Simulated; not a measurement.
# Mn2B (antifluorite): from the first guess to the electronic structure

What volume does Mn2B (antifluorite) take, and is it a metal or an insulator at this level? The pressure is brought towards zero step by step, and the electronic structure follows. This structure was made by substitution into a known type, so it needn't be the compound's stable form.

Program: an electronic-structure code. Level of theory: DFT PBEsol, scalar-relativistic, plane waves, PAW. These are calculated values, not measurements.

### Step 1. The system as given

The structure is cubic, space group Fm-3m (No. 225). The conventional cell has a = 4.926 Å, b = 4.926 Å, c = 4.926 Å, α = 90.00°, β = 90.00°, γ = 90.00°. Mn (site symmetry -43m) is surrounded by 4 B at 2.13 Å. B (site symmetry m-3m) is surrounded by 8 Mn at 2.13 Å.

Structure file:

```
Mn B
1.0
     0.00000    2.46319    2.46319
     2.46319    0.00000    2.46319
     2.46319    2.46319    0.00000
Mn B
2 1
Cartesian
  1.2316 1.2316 1.2316
  3.6948 3.6948 3.6948
  0.0000 0.0000 0.0000
```

Starting moments: Mn 3.50 μB.

### Step 2. The first run

input.yaml

```yaml
crystal:
  lattice:
    - [0.0, 2.4631941235, 2.4631941235]
    - [2.4631941235, 0.0, 2.4631941235]
    - [2.4631941235, 2.4631941235, 0.0]
  atoms:
    - { symbol: Mn, position: [0.25, 0.25, 0.25], spin: 3.5 }
    - { symbol: Mn, position: [0.75, 0.75, 0.75], spin: 3.5 }
    - { symbol: B, position: [0.0, 0.0, 0.0] }
basis:
  ecutwfc: 420
  ecutrho_ratio: 4
kpoints:
  mp_grid: { grid: [12, 12, 12] }
hamiltonian:
  xc: pbesol
scf:
  occupations: { method: gaussian, width: 0.05 }
output:
  forces: true
  stress: true
  eigenvalues: true
  populations: true
magnetization:
  spin_polarized: true
```

Run with:

```sh
$ dft run input.yaml --threads 4 --pin off --max-ram 4096MiB --backend cpu --events-out ev --progress --plain --runs-dir out
```

Standard output, cut to the lines that bear on the results:

```text
Warning: RAYON_NUM_THREADS=4 ignored (pool sized by the plan → 4); use --threads N
[...]
Pseudopotentials: kind: paw
Pseudopotential: Mn, paw, valence charge 15, recommended cutoff 420 eV (normal), Mn.paw
Pseudopotential: B, paw, valence charge 3, recommended cutoff 420 eV (normal), B.paw
Functional definition: PBEsol
[...]
Crystal: 3 atoms, lattice volume = 29.890 Å³
Basis set: ecut = 420 eV, 561 PW (Γ), exchange–correlation on 48×48×48 points (8 copies of the dense FFT grid, shifted against one another)
Bands: 24, of which v1, the nominal top of the filled ones, is band 17 counted from 1 (16 counted from 0)
Symmetry: 48 space group operations
Space group: Fm-3m (ITA 225), of the structure as read, at distance tolerance 3.1e-5 Å
Magnetic group: BNS 225.116 (UNI 1618), of the structure as read, at distance tolerance 3.1e-5 Å
k-points: 72 of 1728
[...]
Starting moments: Σ|m| = 7 μB on 2 of 3 sites
[...]
SCF iter   1: F=—  HF=-7893.617685 eV  |F-HF|=—  |Δ(HF+E_count)|=         —  Δρ=2.41e-1 (↑2.41e-1 ↓1.02e-1)  dr2=1.04e1  dr2_m=7.03e0  M=3.250 μB ∫|m|=3.409 μB  β_m=0.30  ethr=3.10e-3  ⟨swp⟩=4.2  Hψ=12204  notcnv=0
[...]
spin=Collinear: Kerker preconditioning applied to the charge; magnetization (m = ρ↑ − ρ↓) channel mixes plain (no charge-response kernel on spin).
[...]
SCF iter  12: F=-7890.298408 eV  HF=-7890.298408 eV  |F-HF|=3.97e-10  |Δ(HF+E_count)|=  1.40e-10  Δρ=6.26e-7 (↑6.17e-7 ↓6.26e-7)  dr2=4.43e-10  dr2_m=2.00e-13  M=3.580 μB ∫|m|=3.900 μB  ethr=5.16e-11  ⟨swp⟩=6.5  Hψ=12945  notcnv=0
[...]
SCF converged after 12 iterations
Magnetization: 3.5804 μB (18.2902 up, 14.7098 down)
Absolute magnetization: 3.9002 μB (∫|ρ↑−ρ↓|, with the PAW one-centre terms)
Spin contamination: 0.0544 ħ² per cell (⟨S²⟩ above its minimum at these occupations)
Per-site moments (μB) at R_I (Å): [(1.7005012640997157, 0.879940332728962), (1.7005012640997161, 0.879940332728962), (-0.1268059304210155, 0.879940332728962)]
Free energy (F): -7890.298408 eV
[...]
E sigma→0 (E₀):  -7890.296892 eV
Entropy (-TS):   -0.003032 eV (-1.011 meV/atom)
Fermi energy:    16.666791 eV
[...]
--- Forces (eV/Å), atoms counted from 1 ---
  atom   1  Mn     0.00000000    -0.00000000     0.00000000
  atom   2  Mn     0.00000000    -0.00000000    -0.00000000
  atom   3  B     -0.00000000     0.00000000    -0.00000000
[...]
--- Stress (GPa, compression-positive) ---
       -0.058634      -0.000000      -0.000000
        0.000000      -0.058634       0.000000
        0.000000       0.000000      -0.058634
  P = ⅓ Tr σ = -0.0586 GPa (-0.586 kbar)
--- Band table (eV; the first three rows and the last of 144) ---
  k-point 0 ↑: bands = ["-63.0898", "-62.9221", "-32.0563", "-32.0563", "-32.0563", "-31.7273", "-31.7273", "-31.7273", "5.9878", "11.6265", "11.6265", "11.6265", "13.0989", "13.0989", "16.7816", "16.7816", "16.7816", "18.2285", "18.2285", "23.1115", "23.1115", "23.1115", "23.2376", "25.9917"]
[...]
--- Löwdin populations: 3 sites ---
  site symbol       q [e]    m [muB]
     0     Mn     14.3944     1.9333
     1     Mn     14.3944     1.9333
     2      B      3.9827    -0.2737
  spilling = 0.006928 (of n_electrons = 33.000000)
```

Run time: 5.2 s. Hardware: 4 threads of an Arm CPU, shared host; peak memory 0.43 GiB.

Read off: volume 9.963 Å³/atom, pressure -0.06 GPa, a metal on this mesh, moments in the atoms' spheres Mn 1.70; B -0.13 μB.

### Step 3. Volume 9.923 Å³/atom

input.yaml

```yaml
crystal:
  lattice:
    - [0.0, 2.4599054759, 2.4599054759]
    - [2.4599054759, 0.0, 2.4599054759]
    - [2.4599054759, 2.4599054759, 0.0]
  atoms:
    - { symbol: Mn, position: [0.25, 0.25, 0.25], spin: 1.87 }
    - { symbol: Mn, position: [0.75, 0.75, 0.75], spin: 1.87 }
    - { symbol: B, position: [0.0, 0.0, 0.0] }
basis:
  ecutwfc: 420
  ecutrho_ratio: 4
kpoints:
  mp_grid: { grid: [12, 12, 12] }
hamiltonian:
  xc: pbesol
scf:
  occupations: { method: gaussian, width: 0.05 }
output:
  forces: true
  stress: true
  eigenvalues: true
  populations: true
magnetization:
  spin_polarized: true
```

Run with:

```sh
$ dft run input.yaml --threads 4 --pin off --max-ram 4096MiB --backend cpu --events-out ev --progress --plain --runs-dir out
```

Standard output, cut to the lines that bear on the results:

```text
Warning: RAYON_NUM_THREADS=4 ignored (pool sized by the plan → 4); use --threads N
[...]
[... 4 set-up lines as earlier in the session ...]
[...]
Crystal: 3 atoms, lattice volume = 29.770 Å³
Basis set: ecut = 420 eV, 561 PW (Γ), exchange–correlation on 48×48×48 points (8 copies of the dense FFT grid, shifted against one another)
Bands: 23, of which v1, the nominal top of the filled ones, is band 17 counted from 1 (16 counted from 0)
[... 2 set-up lines as earlier in the session ...]
Magnetic group: BNS 225.116 (UNI 1618), of the structure as read, at distance tolerance 3.1e-5 Å
k-points: 72 of 1728
[...]
Starting moments: Σ|m| = 3.74 μB on 2 of 3 sites
[...]
Per-site moments (μB) at R_I (Å): [(1.6904875831961828, 0.8787655111281129), (1.690487583196183, 0.8787655111281127), (-0.125050339267878, 0.8787655111281127)]
Free energy (F): -7890.298144 eV
[...]
E sigma→0 (E₀):  -7890.296669 eV
Entropy (-TS):   -0.002949 eV (-0.983 meV/atom)
Fermi energy:    16.751289 eV
[...]
--- Forces (eV/Å), atoms counted from 1 ---
  atom   1  Mn     0.00000000    -0.00000000    -0.00000000
  atom   2  Mn     0.00000000    -0.00000000     0.00000000
  atom   3  B     -0.00000000     0.00000000     0.00000000
[...]
--- Stress (GPa, compression-positive) ---
        0.823086       0.000000       0.000000
       -0.000000       0.823086      -0.000000
        0.000000      -0.000000       0.823086
  P = ⅓ Tr σ = 0.8231 GPa (8.231 kbar)
--- Band table (eV; the first three rows and the last of 144) ---
[... band rows left out ...]
[...]
--- Löwdin populations: 3 sites ---
  site symbol       q [e]    m [muB]
     0     Mn     14.3954     1.9228
     1     Mn     14.3954     1.9228
     2      B      3.9810    -0.2704
  spilling = 0.006916 (of n_electrons = 33.000000)
```

It took 5.3 s on 4 threads of an Arm CPU, shared host; peak memory 0.43 GiB.

In short: volume 9.923 Å³/atom, pressure 0.82 GPa, no gap, moments in the atoms' spheres Mn 1.69; B -0.13 μB.

### Step 4. Next volume: 9.961 Å³/atom

input.yaml

```yaml
crystal:
  lattice:
    - [0.0, 2.4629734401, 2.4629734401]
    - [2.4629734401, 0.0, 2.4629734401]
    - [2.4629734401, 2.4629734401, 0.0]
  atoms:
    - { symbol: Mn, position: [0.25, 0.25, 0.25], spin: 1.86 }
    - { symbol: Mn, position: [0.75, 0.75, 0.75], spin: 1.86 }
    - { symbol: B, position: [0.0, 0.0, 0.0] }
basis:
  ecutwfc: 420
  ecutrho_ratio: 4
kpoints:
  mp_grid: { grid: [12, 12, 12] }
hamiltonian:
  xc: pbesol
scf:
  occupations: { method: gaussian, width: 0.05 }
output:
  forces: true
  stress: true
  eigenvalues: true
  populations: true
magnetization:
  spin_polarized: true
```

Run with:

```sh
$ dft run input.yaml --threads 4 --pin off --max-ram 4096MiB --backend cpu --events-out ev --progress --plain --runs-dir out
```

Standard output, cut to the lines that bear on the results:

```text
Warning: RAYON_NUM_THREADS=4 ignored (pool sized by the plan → 4); use --threads N
[...]
[... 4 set-up lines as earlier in the session ...]
[...]
Crystal: 3 atoms, lattice volume = 29.882 Å³
Basis set: ecut = 420 eV, 561 PW (Γ), exchange–correlation on 48×48×48 points (8 copies of the dense FFT grid, shifted against one another)
Bands: 23, of which v1, the nominal top of the filled ones, is band 17 counted from 1 (16 counted from 0)
[... 2 set-up lines as earlier in the session ...]
Magnetic group: BNS 225.116 (UNI 1618), of the structure as read, at distance tolerance 3.1e-5 Å
k-points: 72 of 1728
[...]
Starting moments: Σ|m| = 3.72 μB on 2 of 3 sites
[...]
Per-site moments (μB) at R_I (Å): [(1.6998032912301377, 0.8798614967888421), (1.6998032912301375, 0.8798614967888421), (-0.1266858464530589, 0.8798614967888421)]
Free energy (F): -7890.298415 eV
[...]
E sigma→0 (E₀):  -7890.296903 eV
Entropy (-TS):   -0.003025 eV (-1.008 meV/atom)
Fermi energy:    16.672465 eV
[...]
--- Forces (eV/Å), atoms counted from 1 ---
  atom   1  Mn     0.00000000     0.00000000     0.00000000
  atom   2  Mn     0.00000000    -0.00000000     0.00000000
  atom   3  B     -0.00000000    -0.00000000     0.00000000
[...]
--- Stress (GPa, compression-positive) ---
       -0.000783      -0.000000       0.000000
        0.000000      -0.000783      -0.000000
        0.000000       0.000000      -0.000783
  P = ⅓ Tr σ = -0.0008 GPa (-0.008 kbar)
--- Band table (eV; the first three rows and the last of 144) ---
[... band rows left out ...]
[...]
--- Löwdin populations: 3 sites ---
  site symbol       q [e]    m [muB]
     0     Mn     14.3944     1.9326
     1     Mn     14.3944     1.9326
     2      B      3.9826    -0.2735
  spilling = 0.006927 (of n_electrons = 33.000000)
```

Run time: 5.3 s. Hardware: 4 threads of an Arm CPU, shared host; peak memory 0.44 GiB.

Read off: volume 9.961 Å³/atom, pressure 0.00 GPa, no gap, moments in the atoms' spheres Mn 1.70; B -0.13 μB.

### Step 5. The way to zero pressure

```csv
step,level,mesh,relaxed,volume (Å³/atom),pressure (GPa)
2,PBEsol,12×12×12,nothing,9.963,-0.06
3,PBEsol,12×12×12,nothing,9.923,0.82
4,PBEsol,12×12×12,nothing,9.961,0.00
```

### Step 6. Bands and density of states at the final cell

input.yaml

```yaml
crystal:
  lattice:
    - [0.0, 2.4629734401, 2.4629734401]
    - [2.4629734401, 0.0, 2.4629734401]
    - [2.4629734401, 2.4629734401, 0.0]
  atoms:
    - { symbol: Mn, position: [0.25, 0.25, 0.25], spin: 1.87 }
    - { symbol: Mn, position: [0.75, 0.75, 0.75], spin: 1.87 }
    - { symbol: B, position: [0.0, 0.0, 0.0] }
basis:
  ecutwfc: 420
  ecutrho_ratio: 4
kpoints:
  mp_grid: { grid: [12, 12, 12] }
  band_path:
    path:
      - [[0.0, 0.0, 0.0], [0.5, 0.0, 0.5], [0.625, 0.25, 0.625]]
      - [[0.375, 0.375, 0.75], [0.0, 0.0, 0.0], [0.5, 0.5, 0.5], [0.5, 0.25, 0.75], [0.5, 0.0, 0.5]]
    npoints: 14
hamiltonian:
  xc: pbesol
scf:
  occupations: { method: gaussian, width: 0.05 }
  lower_state_search: "off"
  n_extra_bands: 16
output:
  forces: true
  stress: true
  eigenvalues: true
  populations: true
  dos: { projected: true, de: 0.02, nscf_kmesh: { grid: [18, 18, 18] } }
  bader: false
magnetization:
  spin_polarized: true
checkpoint:
  read: start.run
  write: ck
  compress: false
  write_wavefunctions: false
  write_every: 100000
```

It reads its starting density from start.run, saved by an earlier run on this cell.

Run with:

```sh
$ dft run input.yaml --threads 4 --pin off --max-ram 4096MiB --backend cpu --events-out ev --progress --plain --runs-dir out
```

Standard output, cut to the lines that bear on the results:

```text
Warning: checkpoint.read: spin seed differs: saved 3f165bba5010…, current 56c257fcda91…; the loaded state replaces the seed-built initial guess (but the starting_ns of a DFT+U solve that opens without the state's occupation matrices), so the run may converge into the producing seed's [...]
Warning: RAYON_NUM_THREADS=4 ignored (pool sized by the plan → 4); use --threads N
scf.n_extra_bands = 16 over 17 filled bands (N_el = 33.0): the run solves 33 bands
[...]
[... 4 set-up lines as earlier in the session ...]
[...]
Crystal: 3 atoms, lattice volume = 29.882 Å³
Basis set: ecut = 420 eV, 561 PW (Γ), exchange–correlation on 48×48×48 points (8 copies of the dense FFT grid, shifted against one another)
Bands: 33, of which v1, the nominal top of the filled ones, is band 17 counted from 1 (16 counted from 0)
[... 1 set-up line as earlier in the session ...]
[...]
Magnetization: 3.5792 μB (18.2896 up, 14.7104 down)
Absolute magnetization: 3.8987 μB (∫|ρ↑−ρ↓|, with the PAW one-centre terms)
Spin contamination: 0.0543 ħ² per cell (⟨S²⟩ above its minimum at these occupations)
Per-site moments (μB) at R_I (Å): [(1.6998043661282456, 0.8798614967888421), (1.6998043661282458, 0.8798614967888421), (-0.12668592748852847, 0.8798614967888421)]
Free energy (F): -7890.298415 eV
[...]
E sigma→0 (E₀):  -7890.296903 eV
Entropy (-TS):   -0.003025 eV (-1.008 meV/atom)
Fermi energy:    16.672456 eV
[...]
--- Forces (eV/Å), atoms counted from 1 ---
  atom   1  Mn     0.00000000     0.00000000     0.00000000
  atom   2  Mn     0.00000000     0.00000000     0.00000000
  atom   3  B     -0.00000000     0.00000000    -0.00000000
[...]
--- Stress (GPa, compression-positive) ---
       -0.000684      -0.000000       0.000000
       -0.000000      -0.000684       0.000000
        0.000000      -0.000000      -0.000684
  P = ⅓ Tr σ = -0.0007 GPa (-0.007 kbar)
--- Band table (eV; the first three rows and the last of 144) ---
[...]
--- Löwdin populations: 3 sites ---
  site symbol       q [e]    m [muB]
     0     Mn     14.3944     1.9326
     1     Mn     14.3944     1.9326
     2      B      3.9826    -0.2735
  spilling = 0.006927 (of n_electrons = 33.000000)
```

Wall time 9.5 s (4 threads of an Arm CPU, shared host); peak memory 0.48 GiB.

In short: volume 9.961 Å³/atom, pressure 0.00 GPa, no gap, moments in the atoms' spheres Mn 1.70; B -0.13 μB.

Band energies at the corners of the path (eV from the Fermi level), the three nearest on each side:

```csv
point,filled,empty
Γ ↑,-5.04 -3.57 -3.57,0.12 0.12 0.12
X ↑,-2.39 -1.00 -1.00,0.27 0.47 0.47
U ↑,-0.84 -0.67 -0.15,0.03 2.66 2.82
K ↑,-0.84 -0.67 -0.15,0.03 2.66 2.82
L ↑,-1.12 -1.12 -0.24,5.35 5.35
W ↑,-1.14 -0.48 -0.32,0.15 2.50 2.50
Γ ↓,-3.98 -2.45 -2.45,2.29 2.29 2.29
X ↓,-1.56 -1.56 -1.54,1.03 1.03 1.68
U ↓,-2.03 -1.28 -0.59,0.75 1.01 1.21
K ↓,-2.03 -1.28 -0.59,0.75 1.01 1.21
L ↓,-2.84 -0.69 -0.69,0.39 0.39 0.46
W ↓,-1.64 -1.02 -1.02,0.76 0.76 1.60
```

Empty levels over 7.0 eV, where the set of bands solved is no longer complete, are left out.

Bands that cross the Fermi level on the path (counted from 0), with the number of crossings: 14 ↑: 3, 15 ↑: 3, 16 ↑: 3, 17 ↑: 4, 18 ↑: 4, 19 ↑: 4, 14 ↓: 3, 15 ↓: 2.

States per cell in windows of 1 eV (zero at the Fermi level), total and by projection:

| from | to | up | down | Mn 3d | B 2p |
| --- | --- | --- | --- | --- | --- |
| -7 | -6 | 0.00 | 0.00 | 0.00 | 0.00 |
| -6 | -5 | 0.86 | 0.14 | 0.48 | 0.39 |
| -5 | -4 | 0.68 | 0.86 | 0.75 | 0.61 |
| -4 | -3 | 1.75 | 0.93 | 1.77 | 0.77 |
| -3 | -2 | 1.65 | 1.21 | 2.15 | 0.58 |
| -2 | -1 | 1.68 | 1.55 | 2.90 | 0.22 |
| -1 | 0 | 2.58 | 0.96 | 3.35 | 0.13 |
| 0 | 1 | 1.19 | 1.48 | 2.35 | 0.13 |
| 1 | 2 | 0.38 | 2.44 | 2.53 | 0.12 |
| 2 | 3 | 0.61 | 1.09 | 1.27 | 0.26 |
| 3 | 4 | 0.70 | 0.52 | 0.63 | 0.43 |
| 4 | 5 | 0.55 | 0.87 | 0.64 | 0.61 |
| 5 | 6 | 0.33 | 0.61 | 0.34 | 0.51 |

Below -7 eV the file holds 1.9 more states, down to its end at -10 eV.

The projection uses the shells of the potentials' files: it has no valence p orbitals on Mn, so such weight is missing from the shares.

Spin moments on the atoms, as numbers (put along z; the direction is arbitrary without spin–orbit coupling):

| atom | x (μB) | y (μB) | z (μB) |
| --- | --- | --- | --- |
| Mn1 | 0.00 | 0.00 | 1.70 |
| Mn2 | 0.00 | 0.00 | 1.70 |
| B3 | 0.00 | 0.00 | -0.13 |

### Step 7. Outcome

| quantity | value |
| --- | --- |
| space group | Fm-3m (No. 225) |
| conventional cell | a = 4.926 Å, b = 4.926 Å, c = 4.926 Å, α = 90.00°, β = 90.00°, γ = 90.00° |
| volume | 9.961 Å³/atom |
| pressure | 0.00 GPa |
| gap | none (metal) |
| states at the Fermi level | 2.6 per eV per cell |
| spin moments in spheres | Mn 1.70; B -0.13 μB |

In words: The last run holds the volume at 9.96 Å³/atom, where the pressure is zero within 0.01 GPa. Only this one magnetic order is considered here. Bands cross the Fermi level, so it is a metal at this level; the largest share of the states at the Fermi level is Mn 3d (93 % of the projected weight).
